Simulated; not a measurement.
**CuN+ (quartet): trial inputs and their diagnosis**

2 inputs are run for CuN+ (quartet) as typed; the log has to tell whether the result can be used and what must change.

Method: the settings change from run to run; program: unnamed code, Gaussian basis.

11 further runs of the same task are left out: 2 for a known fault of the program, 3 that didn't finish, 6 set aside as unsound or not needed.

## (1) The system

The geometry is a PBE0/def2-TZVP stationary point (not a proven minimum) of the parent state, kept for this charge and spin.

2 atoms, charge 1, spin multiplicity 4.

Atoms are counted from 1 here; the program's logs count them from 0.

Bond lengths: Cu1–N2 1.829 Å.

## (2) Input 1

in.yaml reads:

```yaml
crystal:
  periodic: [false, false, false]
  atoms:
    - {symbol: Cu, position_ang: [0.000000, 0.000000, 0.000000]}
    - {symbol: N, position_ang: [0.000000, 0.000000, 1.828800]}
basis:
  gaussian: {orbitals: 6-31G, fitting: {mean_field: def2-universal-jkfit}}
total_charge: 1
magnetization: {spin_polarized: false, initial_magnetization: 3}
hamiltonian: {pseudopotentials: {relativity: none}}
correlation: {method: CCSDT(Q), electrons: outside_noble_gas}
output: {forces: true}
```

On the command line:

```console
> dft run in.yaml --threads 1 --pin off --events-out ev --progress --plain --max-ram 2393MiB
```

Output:

```text
Error: YAML parse error: error: line 11 column 23: unknown variant `CCSDT(Q)`, expected one of mp2, rpa, ccsd, ccsd_t, bccd, bccd_t, ccsdt, ccsdt_q, ccsdt_q_b, ccsdtq, fci, sc_nevpt2, fic_nevpt4_sd, fic_mrcisd_q, fic_mrcisd_q_relaxed
  --> <input>:11:23
   |
 9 | magnetization: {spin_polarized: false, initial_magnetization: 3}
10 | hamiltonian: {pseudopotentials: {relativity: none}}
11 | correlation: {method: CCSDT(Q), electrons: outside_noble_gas}
   |                       ^ unknown variant `CCSDT(Q)`, expected one of mp2, rpa, ccsd, ccsd_t, bccd, bccd_t, ccsdt, ccsdt_q, ccsdt_q_b, ccsdtq, fci, sc_nevpt2, fic_nevpt4_sd, fic_mrcisd_q, fic_mrcisd_q_relaxed
12 | output: {forces: true}
   |
```

Wall time 0.03 s (1 thread of Arm Neoverse V2, shared host).

Diagnosis: The run was refused. The method's name isn't one that the program knows. Fix: name one from the list in the message.

## (3) Input 2

in.yaml reads:

```yaml
crystal:
  periodic: [false, false, false]
  atoms:
    - {symbol: Cu, position_ang: [0.000000, 0.000000, 0.000000]}
    - {symbol: N, position_ang: [0.000000, 0.000000, 1.828800]}
basis:
  gaussian: {orbitals: def2-SVP}
total_charge: 1
magnetization: {spin_polarized: false, initial_magnetization: 3}
correlation: {method: fic_mrcisd_q, electrons: all, active_space: {window: {electrons: 5, orbitals: 5}, states: [{multiplicity: 4, weights: [1, 1]}], root: 2}}
```

Launched as before.

Output:

```text
Error: the active space averages no state 2, counted from zero
```

Run time: 0.03 s. Hardware: 1 thread of Arm Neoverse V2, shared host.

What is wrong: The run was refused. The root asked for lies beyond the states averaged. Fix: average more states or name a lower root.

## (4) How the runs ended

```tsv
input	level	ended	cause	time
1	'CCSDT(Q)'/6-31G	refused	the method's name isn't one that the program knows	0.03 s
2	MRCISD+Q(5,5)/def2-SVP	refused	the root asked for lies beyond the states averaged	0.03 s
```

2 refused.
